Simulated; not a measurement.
# BO2, relaxed, part 2 of 2

Wanted: the geometry at rest of BO2 (a known structure type filled with other elements, at an estimated volume), relaxing cell and atoms at 20 GPa, and its electronic structure there.

DFT, PBE, no spin polarisation, plane waves, PAW. Relaxing cell and atoms at 20 GPa. Earlier steps stand in the parts before.

## 7. What came out

What follows sums up all 2 parts.

| quantity | value |
| --- | --- |
| moves | 9 |
| largest move | 0.04 Å (O) |
| space group (0.01 Å), before / after | P4_2/mnm / P4_2/mnm |
| cell | a = 3.901 Å, b = 3.901 Å, c = 2.394 Å, α = 90.00°, β = 90.00°, γ = 90.00° |
| volume | 6.07 Å³/atom (-22.1 %) |
| pressure at the end | 20.00 GPa |
| character | metal |
| density of states, mean within 0.25 eV of the Fermi level | 3.5 per eV per cell |
| Bader charges | B +2.29, O -1.14 e |

The volume shrank by 22.1 %, and the largest move of an atom is 0.04 Å apart from the change of the cell. The run held to 16 symmetry operations, so a lower structure without them is not ruled out. The cell is metallic; within 0.25 eV of the Fermi level the density of states averages 3.5 per eV per cell, mostly O p (98 %). B loses most charge (+2.29 e on average) and O gains most (-1.14 e).

Cost: the run behind this (6 atoms in its input) needed 26 s on 2 threads of Intel Xeon 6975P-C (Granite Rapids). Launch command: `dft run input.yaml --threads 2 --pin off --max-ram 3584MiB --backend cpu --events-out ev --progress --plain --runs-dir out`. The host was shared, so the time is rough. The program was a development build.
